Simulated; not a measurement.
# TaSiSe4: what a guessed cell relaxes into, part 2 of 4

Where does this trial cell of TaSiSe4 go when cell and atoms are let free?

DFT PBE, scalar-relativistic, plane waves, PAW. The steps go on from the part before.

## Step 4: Rough relaxation on the coarse mesh

The input, input.yaml:

```yaml
crystal:
  lattice:
    - [4.18054115, -4.18054115, 0.0]
    - [4.18054115, 4.18054115, 0.0]
    - [0.0, 0.0, 3.84291569]
  atoms:
    - { symbol: Ta, position: [0.0, 0.0, 0.0] }
    - { symbol: Si, position: [0.5, 0.5, 0.5] }
    - { symbol: Se, position: [0.695, 0.305, 0.0] }
    - { symbol: Se, position: [0.305, 0.695, 0.0] }
    - { symbol: Se, position: [0.805, 0.805, 0.5] }
    - { symbol: Se, position: [0.195, 0.195, 0.5] }
basis:
  ecutwfc: 420
kpoints:
  mp_grid: { grid: [4, 4, 4] }
hamiltonian:
  xc: pbe
scf:
  occupations: { method: gaussian, width: 0.1 }
  lower_state_search: "off"
output:
  forces: true
  stress: true
  eigenvalues: true
relax:
  adjacent_minimum: "off"
  f_tol: 0.04
  max_steps: 70
  cell: { stress_tol: 0.4 }
```

Run with:

```console
$ dft run input.yaml --threads 1 --pin off --max-ram 2560MiB --backend cpu --events-out ev --progress --plain --runs-dir out
```

The program printed:

```text
Warning: RAYON_NUM_THREADS=1 ignored (pool sized by the plan → 1); use --threads N
Engine: dft, x86_64-unknown-linux-gnu
Pseudopotentials: kind: paw
Pseudopotential: Ta, paw, valence charge 13, recommended cutoff 420 eV (normal), Ta.paw
Pseudopotential: Si, paw, valence charge 4, recommended cutoff 420 eV (normal), Si.paw
Pseudopotential: Se, paw, valence charge 16, recommended cutoff 420 eV (normal), Se.paw
Functional definition: PBE
  parameter kappa = 0.804
  parameter beta = 0.06672455060314922
  exchange = pbe_x(kappa = kappa, mu = beta*pi^2/3)
  correlation = pbe_c(beta = beta)
Crystal: 6 atoms, lattice volume = 134.325 Å³
Basis set: ecut = 420 eV, 2609 PW (Γ), exchange–correlation on 80×80×54 points (8 copies of the dense FFT grid, shifted against one another)
Bands: 49, of which v1, the nominal top of the filled ones, is band 41 counted from 1 (40 counted from 0)
Symmetry: 8 space group operations
Space group: Cmmm (ITA 65), of the structure as read, at distance tolerance 5.1e-5 Å
k-points: 21 of 64
Non-local potential: Ta, projectors of the file, l = 0: 3, l = 1: 2, l = 2: 2, l = 3: 1
Non-local potential: Si, projectors of the file, l = 0: 2, l = 1: 2, l = 2: 2
Non-local potential: Se, projectors of the file, l = 0: 2, l = 1: 2, l = 2: 3, l = 3: 1
PAW form: soft (Blöchl's): semilocal exchange-correlation on the pseudo side does not see the compensation charge
PAW one-centre angular grid: Ta, 590 points (default); XC on 64 Gauss nodes
PAW one-centre angular grid: Si, 110 points (default); XC on 64 Gauss nodes
PAW one-centre angular grid: Se, 590 points (default); XC on 64 Gauss nodes
Initial density: superposition of atomic densities (neutral atoms: chi_scale 0, normalization atom), corrected by the library's trained network
Initial wavefunctions: pseudopotential atomic-orbital guess
Functional: x = pbe(κ = 0.804, μ = 0.2195149727645171), c = pbe(β = 0.06672455060314922)
SCF iter   1: F=—  HF=-32446.171894 eV  |F-HF|=—  |Δ(HF+E_count)|=         —  Δρ=3.22e-3  dr2=1.33e-2  ethr=1.77e-3  ⟨swp⟩=6.3  Hψ=3734  notcnv=0
preconditioner: auto → LDOS  [metal: Δε(μ)=0.077 eV  Ē_g=8.868 eV  σ=0.100 eV  W_gap=0.37  n_scr=38 (ndim 8)  ℏωp=18.4 eV  f_vac=0.036  D(μ)=4.04/eV (n_scr^D=30)  β→1.0]
SCF iter   2: F=—  HF=-32446.171992 eV  |F-HF|=—  |Δ(HF+E_count)|=   9.76e-5  Δρ=1.08e-3  dr2=1.77e-3  ethr=1.65e-5  ⟨swp⟩=2.0  Hψ=1629  notcnv=0  defer=1
SCF iter   3: F=—  HF=-32446.171693 eV  |F-HF|=—  |Δ(HF+E_count)|=   2.99e-4  Δρ=3.79e-4  dr2=3.56e-4  ethr=2.19e-6  ⟨swp⟩=2.0  Hψ=1825  notcnv=0  defer=1
SCF iter   4: F=—  HF=-32446.171626 eV  |F-HF|=—  |Δ(HF+E_count)|=   6.66e-5  Δρ=1.37e-4  dr2=2.41e-5  ethr=4.39e-7  ⟨swp⟩=2.0  Hψ=1294  notcnv=0  defer=1
SCF iter   5: F=—  HF=-32446.171620 eV  |F-HF|=—  |Δ(HF+E_count)|=   5.63e-6  Δρ=5.26e-5  dr2=1.08e-5  ethr=2.98e-8  ⟨swp⟩=2.0  Hψ=1550  notcnv=0  defer=1
SCF iter   6: F=—  HF=-32446.171619 eV  |F-HF|=—  |Δ(HF+E_count)|=   1.01e-6  Δρ=1.81e-5  dr2=1.31e-6  ethr=1.33e-8  ⟨swp⟩=1.9  Hψ=1062  notcnv=0  defer=1
SCF iter   7: F=—  HF=-32446.171619 eV  |F-HF|=—  |Δ(HF+E_count)|=   1.22e-7  Δρ=6.35e-6  dr2=1.55e-7  ethr=1.61e-9  ⟨swp⟩=2.0  Hψ=1179  notcnv=0  defer=1
SCF iter   8: F=-32446.171619 eV  HF=-32446.171619 eV  |F-HF|=7.98e-9  |Δ(HF+E_count)|=   2.25e-8  Δρ=1.65e-6  dr2=1.03e-8  ethr=1.23e-10  ⟨swp⟩=8.3  Hψ=3883  notcnv=0
SCF 1 converged in 8 iterations: F = -32446.171619 eV  dr2 = 1.03e-8
relax step   1: F+E_penalty+E_count = -32446.17161925 eV  Δ(F+E_penalty+E_count) = +0.000e0 eV  max|allowed force component| = 1.193e0 eV/Å  Δτ_max = 0.0000 Å  P = +3.010 GPa  Ω = 134.325 Å³  (8 SCF iters, dr2 threshold 1.00e-7 eV, accepted)
Crystal: 6 atoms, lattice volume = 140.656 Å³
Basis set: ecut = 420 eV, 2729 PW (Γ), exchange–correlation on 80×80×54 points (8 copies of the dense FFT grid, shifted against one another)
Initial density: handed on by an earlier stage of this run
Initial wavefunctions: those handed on with the density
iter 1 solved again at ethr=4.67e-4 eV; its pass at ethr=3.10e-3 eV (dr2=3.78e-1 eV) is discarded
SCF iter   1: F=—  HF=-32446.241736 eV  |F-HF|=—  |Δ(HF+E_count)|=         —  Δρ=1.03e-2  dr2=3.72e-1  ethr=4.67e-4  ⟨swp⟩=1.2  Hψ=5547  notcnv=0
preconditioner: auto → LDOS  [insulator: Δε(μ)=0.138 eV  Ē_g=8.625 eV  σ=0.100 eV  W_gap=0.67  n_scr=38 (ndim 8)  ℏωp=18.0 eV  f_vac=0.052  D(μ)=2.44/eV (n_scr^D=10)  ε∞_Penn≈5.3  β→1.0]
SCF iter   2: F=—  HF=-32446.210844 eV  |F-HF|=—  |Δ(HF+E_count)|=   3.09e-2  Δρ=6.49e-3  dr2=1.43e-1  ethr=4.59e-4  ⟨swp⟩=3.0  Hψ=1573  notcnv=0
SCF iter   3: F=—  HF=-32446.191163 eV  |F-HF|=—  |Δ(HF+E_count)|=   1.97e-2  Δρ=1.53e-3  dr2=1.10e-2  ethr=1.77e-4  ⟨swp⟩=2.0  Hψ=1369  notcnv=0  defer=5
SCF iter   4: F=—  HF=-32446.190038 eV  |F-HF|=—  |Δ(HF+E_count)|=   1.13e-3  Δρ=3.65e-4  dr2=2.99e-4  ethr=1.36e-5  ⟨swp⟩=2.0  Hψ=1362  notcnv=0  defer=6
SCF iter   5: F=—  HF=-32446.189960 eV  |F-HF|=—  |Δ(HF+E_count)|=   7.73e-5  Δρ=1.16e-4  dr2=2.71e-5  ethr=3.69e-7  ⟨swp⟩=2.0  Hψ=1833  notcnv=0  defer=6
SCF iter   6: F=—  HF=-32446.189963 eV  |F-HF|=—  |Δ(HF+E_count)|=   2.83e-6  Δρ=2.52e-5  dr2=1.08e-6  ethr=3.34e-8  ⟨swp⟩=2.0  Hψ=1813  notcnv=0  defer=6
SCF iter   7: F=-32446.189963 eV  HF=-32446.189963 eV  |F-HF|=2.43e-8  |Δ(HF+E_count)|=   2.49e-7  Δρ=7.58e-6  dr2=6.58e-8  ethr=7.41e-10  ⟨swp⟩=8.5  Hψ=5135  notcnv=0
SCF 2 converged in 7 iterations: F = -32446.189963 eV  dr2 = 6.58e-8
relax step   2: F+E_penalty+E_count = -32446.18996341 eV  Δ(F+E_penalty+E_count) = -1.834e-2 eV  max|allowed force component| = 1.285e0 eV/Å  Δτ_max = 0.1566 Å  P = -3.366 GPa  Ω = 140.656 Å³  energy of the carried Pulay correction = -7.536e-4 eV  (7 SCF iters, dr2 threshold 6.00e-7 eV, accepted)
Crystal: 6 atoms, lattice volume = 137.227 Å³
Basis set: ecut = 420 eV, 2677 PW (Γ), exchange–correlation on 80×80×54 points (8 copies of the dense FFT grid, shifted against one another)
iter 1 solved again at ethr=1.30e-4 eV; its pass at ethr=3.10e-3 eV (dr2=1.05e-1 eV) is discarded
SCF iter   1: F=—  HF=-32446.351890 eV  |F-HF|=—  |Δ(HF+E_count)|=         —  Δρ=5.24e-3  dr2=1.05e-1  ethr=1.30e-4  ⟨swp⟩=1.2  Hψ=4861  notcnv=0
preconditioner: auto → LDOS  [metal: Δε(μ)=0.095 eV  Ē_g=8.684 eV  σ=0.100 eV  W_gap=0.48  n_scr=38 (ndim 8)  ℏωp=18.2 eV  f_vac=0.041  D(μ)=2.72/eV (n_scr^D=10)  β→1.0]
SCF iter   2: F=—  HF=-32446.340664 eV  |F-HF|=—  |Δ(HF+E_count)|=   1.12e-2  Δρ=2.67e-3  dr2=1.67e-2  ethr=1.29e-4  ⟨swp⟩=2.0  Hψ=1399  notcnv=0
SCF iter   3: F=—  HF=-32446.338032 eV  |F-HF|=—  |Δ(HF+E_count)|=   2.63e-3  Δρ=6.66e-4  dr2=1.99e-3  ethr=2.06e-5  ⟨swp⟩=2.0  Hψ=1258  notcnv=0
SCF iter   4: F=—  HF=-32446.337796 eV  |F-HF|=—  |Δ(HF+E_count)|=   2.36e-4  Δρ=1.94e-4  dr2=9.53e-5  ethr=2.46e-6  ⟨swp⟩=2.2  Hψ=1730  notcnv=0
SCF iter   5: F=—  HF=-32446.337750 eV  |F-HF|=—  |Δ(HF+E_count)|=   4.62e-5  Δρ=6.87e-5  dr2=1.35e-5  ethr=1.18e-7  ⟨swp⟩=2.0  Hψ=1803  notcnv=0
SCF iter   6: F=-32446.337749 eV  HF=-32446.337749 eV  |F-HF|=1.20e-7  |Δ(HF+E_count)|=   9.17e-7  Δρ=1.29e-5  dr2=2.71e-7  ethr=7.41e-10  ⟨swp⟩=5.0  Hψ=5286  notcnv=0
SCF 3 converged in 6 iterations: F = -32446.337749 eV  dr2 = 2.71e-7
relax step   3: F+E_penalty+E_count = -32446.33774874 eV  Δ(F+E_penalty+E_count) = -1.478e-1 eV  max|allowed force component| = 1.589e-1 eV/Å  Δτ_max = 0.0697 Å  P = -0.363 GPa  Ω = 137.227 Å³  energy of the carried Pulay correction = -3.499e-4 eV  (6 SCF iters, dr2 threshold 6.00e-7 eV, accepted)
Crystal: 6 atoms, lattice volume = 136.800 Å³
Basis set: ecut = 420 eV, 2661 PW (Γ), exchange–correlation on 80×80×54 points (8 copies of the dense FFT grid, shifted against one another)
iter 1 solved again at ethr=5.40e-6 eV; its pass at ethr=3.10e-3 eV (dr2=4.37e-3 eV) is discarded
SCF iter   1: F=—  HF=-32446.345429 eV  |F-HF|=—  |Δ(HF+E_count)|=         —  Δρ=1.12e-3  dr2=4.79e-3  ethr=5.40e-6  ⟨swp⟩=2.0  Hψ=4452  notcnv=0
preconditioner: auto → LDOS  [insulator: Δε(μ)=0.155 eV  Ē_g=8.746 eV  σ=0.100 eV  W_gap=0.73  n_scr=38 (ndim 8)  ℏωp=18.2 eV  f_vac=0.044  D(μ)=2.38/eV (n_scr^D=10)  ε∞_Penn≈5.3  β→1.0]
SCF iter   2: F=—  HF=-32446.344855 eV  |F-HF|=—  |Δ(HF+E_count)|=   5.73e-4  Δρ=5.64e-4  dr2=8.90e-4  ethr=5.40e-6  ⟨swp⟩=2.0  Hψ=1297  notcnv=0
SCF iter   3: F=—  HF=-32446.344685 eV  |F-HF|=—  |Δ(HF+E_count)|=   1.71e-4  Δρ=1.35e-4  dr2=9.17e-5  ethr=1.10e-6  ⟨swp⟩=2.0  Hψ=1324  notcnv=0
SCF iter   4: F=—  HF=-32446.344653 eV  |F-HF|=—  |Δ(HF+E_count)|=   3.19e-5  Δρ=3.76e-5  dr2=3.56e-6  ethr=1.13e-7  ⟨swp⟩=2.0  Hψ=1179  notcnv=0
SCF iter   5: F=—  HF=-32446.344652 eV  |F-HF|=—  |Δ(HF+E_count)|=   5.25e-7  Δρ=1.26e-5  dr2=6.21e-7  ethr=7.41e-10  ⟨swp⟩=7.2  Hψ=5325  notcnv=0
SCF iter   6: F=-32446.344652 eV  HF=-32446.344652 eV  |F-HF|=2.19e-9  |Δ(HF+E_count)|=   8.73e-8  Δρ=2.57e-6  dr2=5.71e-9  ethr=7.41e-10  ⟨swp⟩=5.0  Hψ=3745  notcnv=0
SCF 4 converged in 6 iterations: F = -32446.344652 eV  dr2 = 5.71e-9
relax step   4: F+E_penalty+E_count = -32446.34465227 eV  Δ(F+E_penalty+E_count) = -6.904e-3 eV  max|allowed force component| = 1.059e-1 eV/Å  Δτ_max = 0.0049 Å  P = +0.071 GPa  Ω = 136.800 Å³  energy of the carried Pulay correction = -2.988e-4 eV  (6 SCF iters, dr2 threshold 6.00e-7 eV, accepted)
Crystal: 6 atoms, lattice volume = 137.154 Å³
iter 1 solved again at ethr=2.07e-6 eV; its pass at ethr=3.10e-3 eV (dr2=1.68e-3 eV) is discarded
SCF iter   1: F=—  HF=-32446.348792 eV  |F-HF|=—  |Δ(HF+E_count)|=         —  Δρ=1.26e-3  dr2=1.80e-3  ethr=2.07e-6  ⟨swp⟩=3.3  Hψ=5218  notcnv=0
preconditioner: auto → LDOS  [metal: Δε(μ)=0.084 eV  Ē_g=8.753 eV  σ=0.100 eV  W_gap=0.42  n_scr=38 (ndim 8)  ℏωp=18.2 eV  f_vac=0.047  D(μ)=2.72/eV (n_scr^D=10)  β→1.0]
SCF iter   2: F=—  HF=-32446.348483 eV  |F-HF|=—  |Δ(HF+E_count)|=   3.10e-4  Δρ=3.30e-4  dr2=2.76e-4  ethr=2.07e-6  ⟨swp⟩=2.0  Hψ=1358  notcnv=0
SCF iter   3: F=—  HF=-32446.348407 eV  |F-HF|=—  |Δ(HF+E_count)|=   7.53e-5  Δρ=1.26e-4  dr2=4.29e-5  ethr=3.40e-7  ⟨swp⟩=2.2  Hψ=1526  notcnv=0
SCF iter   4: F=—  HF=-32446.348394 eV  |F-HF|=—  |Δ(HF+E_count)|=   1.30e-5  Δρ=2.38e-5  dr2=1.20e-6  ethr=5.30e-8  ⟨swp⟩=2.0  Hψ=1584  notcnv=0
SCF iter   5: F=-32446.348394 eV  HF=-32446.348394 eV  |F-HF|=1.82e-7  |Δ(HF+E_count)|=   5.67e-8  Δρ=9.65e-6  dr2=2.02e-7  ethr=7.41e-10  ⟨swp⟩=7.2  Hψ=5232  notcnv=0
SCF 5 converged in 5 iterations: F = -32446.348394 eV  dr2 = 2.02e-7
relax step   5: F+E_penalty+E_count = -32446.34839418 eV  Δ(F+E_penalty+E_count) = -3.742e-3 eV  max|allowed force component| = 1.056e-2 eV/Å  Δτ_max = 0.0114 Å  P = +0.119 GPa  Ω = 137.154 Å³  energy of the carried Pulay correction = -3.411e-4 eV  (5 SCF iters, dr2 threshold 6.00e-7 eV, accepted)
Basis set: ecut = 420 eV, 2677 PW (Γ), exchange–correlation on 90×90×50 points (8 copies of the dense FFT grid, shifted against one another)
Initial wavefunctions: pseudopotential atomic-orbital guess (no wavefunctions were taken with the density)
iter 1 solved again at ethr=2.17e-7 eV; its pass at ethr=3.10e-3 eV (dr2=1.76e-4 eV) is discarded
SCF iter   1: F=—  HF=-32446.338882 eV  |F-HF|=—  |Δ(HF+E_count)|=         —  Δρ=6.74e-4  dr2=1.52e-5  ethr=2.17e-7  ⟨swp⟩=3.1  Hψ=6076  notcnv=0
preconditioner: auto → LDOS  [metal: Δε(μ)=0.089 eV  Ē_g=8.752 eV  σ=0.100 eV  W_gap=0.44  n_scr=38 (ndim 8)  ℏωp=18.2 eV  f_vac=0.046  D(μ)=2.69/eV (n_scr^D=10)  β→1.0]
SCF iter   2: F=—  HF=-32446.348938 eV  |F-HF|=—  |Δ(HF+E_count)|=   1.01e-2  Δρ=2.47e-5  dr2=2.09e-6  ethr=1.88e-8  ⟨swp⟩=2.4  Hψ=1390  notcnv=0
SCF iter   3: F=—  HF=-32446.348938 eV  |F-HF|=—  |Δ(HF+E_count)|=   1.56e-7  Δρ=9.53e-6  dr2=1.06e-7  ethr=2.58e-9  ⟨swp⟩=2.0  Hψ=1858  notcnv=0
SCF iter   4: F=—  HF=-32446.348939 eV  |F-HF|=—  |Δ(HF+E_count)|=   3.14e-7  Δρ=3.49e-6  dr2=2.94e-8  ethr=1.30e-10  ⟨swp⟩=2.0  Hψ=1862  notcnv=0
SCF iter   5: F=—  HF=-32446.348939 eV  |F-HF|=—  |Δ(HF+E_count)|=   4.86e-9  Δρ=1.32e-6  dr2=6.46e-9  ethr=3.63e-11  ⟨swp⟩=2.0  Hψ=1861  notcnv=0
SCF iter   6: F=-32446.348939 eV  HF=-32446.348939 eV  |F-HF|=1.38e-10  |Δ(HF+E_count)|=   1.00e-9  Δρ=2.57e-7  dr2=1.94e-10  ethr=4.74e-12  ⟨swp⟩=4.4  Hψ=3755  notcnv=0
SCF 6 converged in 6 iterations: F = -32446.348939 eV  dr2 = 1.94e-10
relax step   6: F+E_penalty+E_count = -32446.34893871 eV  Δ(F+E_penalty+E_count) = -5.445e-4 eV  max|allowed force component| = 1.057e-2 eV/Å  Δτ_max = 0.0000 Å  P = +0.121 GPa  Ω = 137.154 Å³  stress off target by 3.52e-1 GPa  SCF on the basis re-selected at this cell (its energy is not comparable with the rows above)  (6 SCF iters)
basis re-selected at this cell: Δ(F+E_penalty+E_count) = -5.445e-4 eV, ΔP = +0.002 GPa vs the last step (what re-selecting the basis moved, of the pressure what is left beyond the Pulay correction that the steps carried, after the strain that the cell walked since its last selection, with what the two solves' SCF thresholds leave and, on support functions, any second-order correction that the steps lacked; it is no measure of the basis error at this ecutwfc). The dense FFT grid was sized anew with the basis: this SCF ran on 45×45×25 points, the steps before it on 40×40×27, so part of this shift can come from that change (see relax.cell in the input reference). This SCF's stress stands 3.52e-1 GPa from its target on what of the cell is left free (relax.cell.stress_tol is 4.00e-1 GPa) and its largest allowed force component is 1.06e-2 eV/Å (relax.f_tol is 4.00e-2 eV/Å): within both
SCF converged after 6 iterations
Free energy (F): -32446.348939 eV
Harris-Foulkes:  -32446.348939 eV  (|F-HF|=1.38e-10)
Internal energy: -32446.335505 eV  (E = F + TS)
E sigma→0 (E₀):  -32446.342222 eV
Entropy (-TS):   -0.013434 eV (-2.239 meV/atom)
Fermi energy:    9.529767 eV
--- Per-component energies (eV) ---
  E_band       = -1690.845351
  E_kinetic    = 879.792681
  E_local      = -10805.606567  (includes V_loc(G=0)·N_el)
  E_nonlocal   = -2345.148215
  E_hartree    = 5230.938405
  E_xc         = -690.184110
  E_vxc        = -643.260675  (∫ρ·V_xc dr)
  E_paw        = -16553.535534  (= ΣΔE_a)
  E_vpaw       = 761.501967  (= ΣTr[D̂ρ^β])
  E_aug_tail   = -0.002199  (compensation charges beyond the density's cutoff)
  E_ewald      = -8162.589965
  E_smearing   = -0.013434  (= −TS)
  E_closure    = 0.000000  (closes the sum)
  Σ components = -32446.348939   (vs F -32446.348939, Δ=0.00e0)
--- Forces (eV/Å), atoms counted from 1 ---
  atom   1  Ta    -0.00000000     0.00000000     0.00000000
  atom   2  Si     0.00000000     0.00000000    -0.00000000
  atom   3  Se    -0.00000000    -0.01056753    -0.00000000
  atom   4  Se     0.00000000     0.01056753     0.00000000
  atom   5  Se     0.00118139     0.00000000     0.00000000
  atom   6  Se    -0.00118139     0.00000000    -0.00000000
  max |Σ_I F_I| component: 2.17e-19 eV/Å
--- Stress (GPa, compression-positive) ---
        0.094031      -0.000000       0.000000
       -0.000000       0.352283       0.000000
        0.000000       0.000000      -0.083142
  P = ⅓ Tr σ = 0.1211 GPa (1.211 kbar)
--- Band table (eV; the first three rows and the last of 21) ---
  k-point 0: bands = ["-59.6603", "-38.3851", "-38.3839", "-38.3810", "-38.3803", "-38.2890", "-38.2889", "-38.2863", "-38.2853", "-38.2742", "-38.2732", "-38.2648", "-38.2647", "-38.2560", "-38.2554", "-38.2405", "-38.2396", "-38.2090", "-38.2086", "-38.2054", "-38.2053", "-26.1946", "-26.1055", "-26.0739", "-5.5269", "-3.6405", "-3.5455", "-3.4472", "1.0664", "4.5598", "4.7416", "4.9327", "5.6289", "5.7027", "5.8960", "7.3850", "7.7888", "8.5831", "8.8775", "9.0920", "9.5617", "9.9605", "10.3503", "10.7537", "11.9170", "11.9314", "13.2007", "13.3225", "13.9214"]
  k-point 1: bands = ["-59.6596", "-38.3847", "-38.3835", "-38.3811", "-38.3803", "-38.2891", "-38.2890", "-38.2863", "-38.2852", "-38.2736", "-38.2736", "-38.2648", "-38.2646", "-38.2560", "-38.2554", "-38.2403", "-38.2395", "-38.2084", "-38.2083", "-38.2055", "-38.2054", "-26.1920", "-26.1428", "-26.0666", "-5.0401", "-3.4689", "-3.3844", "-3.3772", "0.9993", "3.8257", "4.3966", "5.2088", "5.3080", "5.4741", "5.9087", "5.9626", "6.3182", "8.0483", "8.3128", "8.9583", "9.4170", "10.4166", "10.7075", "11.2368", "11.6677", "12.2689", "14.1692", "14.5412", "14.7298"]
  k-point 2: bands = ["-59.6589", "-38.3843", "-38.3831", "-38.3813", "-38.3804", "-38.2892", "-38.2891", "-38.2863", "-38.2851", "-38.2741", "-38.2730", "-38.2648", "-38.2646", "-38.2560", "-38.2554", "-38.2402", "-38.2394", "-38.2081", "-38.2079", "-38.2056", "-38.2055", "-26.1895", "-26.1798", "-26.0593", "-4.1326", "-3.6296", "-3.4971", "-3.0832", "0.7697", "3.3163", "3.9000", "4.3732", "4.7483", "5.7704", "5.8758", "6.4648", "6.7205", "7.1135", "7.3828", "7.6637", "10.2444", "10.6107", "10.7684", "11.2386", "11.3829", "11.6469", "14.4556", "15.7954", "16.3026"]
  k-point 20: bands = ["-59.6589", "-38.3843", "-38.3831", "-38.3813", "-38.3804", "-38.2891", "-38.2891", "-38.2863", "-38.2852", "-38.2741", "-38.2730", "-38.2648", "-38.2645", "-38.2559", "-38.2554", "-38.2402", "-38.2395", "-38.2080", "-38.2080", "-38.2056", "-38.2055", "-26.1896", "-26.1798", "-26.0593", "-4.0545", "-3.5853", "-3.4667", "-3.1480", "0.4157", "2.8093", "3.3816", "4.8346", "4.8586", "5.0271", "6.9126", "7.1346", "7.4621", "7.6501", "8.2524", "8.6951", "9.3397", "10.1595", "10.1783", "10.8166", "11.5749", "11.6588", "14.1847", "14.6178", "14.7481"]
--- Relaxed structure (5 steps of the walk, 5 accepted, 1 SCFs on fresh bases) ---
  F+E_penalty+E_count = -32446.34893871 eV   max|allowed force component| = 1.057e-2 eV/Å   (the final SCF, on the basis selected at the relaxed cell)
  cell:  # Å, volume = 137.1539 Å³
    - [4.3747474949069955, -4.2291244723181425, 0.0]
    - [4.3747474949069955, 4.2291244723181425, 0.0]
    - [0.0, 0.0, 3.7065904017706215]
  atoms:
    - { symbol: Ta, position: [-4.665507318857276e-19, -1.212977872708115e-19, 0.0] }
    - { symbol: Si, position: [0.49999999999999994, 0.49999999999999994, 0.5] }
    - { symbol: Se, position: [0.693107320909357, 0.3068926790906429, 0.0] }
    - { symbol: Se, position: [0.3068926790906429, 0.693107320909357, 0.0] }
    - { symbol: Se, position: [0.7961198851574302, 0.7961198851574302, 0.5] }
    - { symbol: Se, position: [0.2038801148425698, 0.2038801148425698, 0.5] }
```

Run time: 90 s. Hardware: 1 thread of Intel Xeon at 2.70GHz, shared host; peak memory 0.5 GiB.

Relaxation path:

| step | E - E(step 1) (eV/cell) | largest force component (eV/Å) | pressure (GPa) | volume (Å³) |
| --- | --- | --- | --- | --- |
| 1 | 0.0000 | 1.1932 | 3.01 | 134.32 |
| 2 | -0.0183 | 1.2845 | -3.37 | 140.66 |
| 3 | -0.1661 | 0.1589 | -0.36 | 137.23 |
| 4 | -0.1730 | 0.1059 | 0.07 | 136.80 |
| 5 | -0.1768 | 0.0106 | 0.12 | 137.15 |
| 6 | -0.1773 | 0.0106 | 0.12 | 137.15 |

Step 1 is the start. Step 6 repeats the geometry before it on a plane-wave basis chosen anew for that cell, so its energy need not be comparable with the rows above.

Lengths and angles in the start's conventional setting:

|  | before | after | change |
| --- | --- | --- | --- |
| a (Å) | 8.361 | 8.458 | +1.2 % |
| b (Å) | 8.361 | 8.749 | +4.6 % |
| c (Å) | 3.843 | 3.707 | -3.5 % |
| volume (Å³/atom) | 22.39 | 22.86 | +2.1 % |
| shortest distance (Å) | 2.520 | 2.470 | -2.0 % |
| space group (0.01 Å) | Cmmm | Cmmm | same |

Forces and stress were held to the start's 8 operations: a distortion of lower symmetry was not tested.

(Part 2 of 4 ends here.)
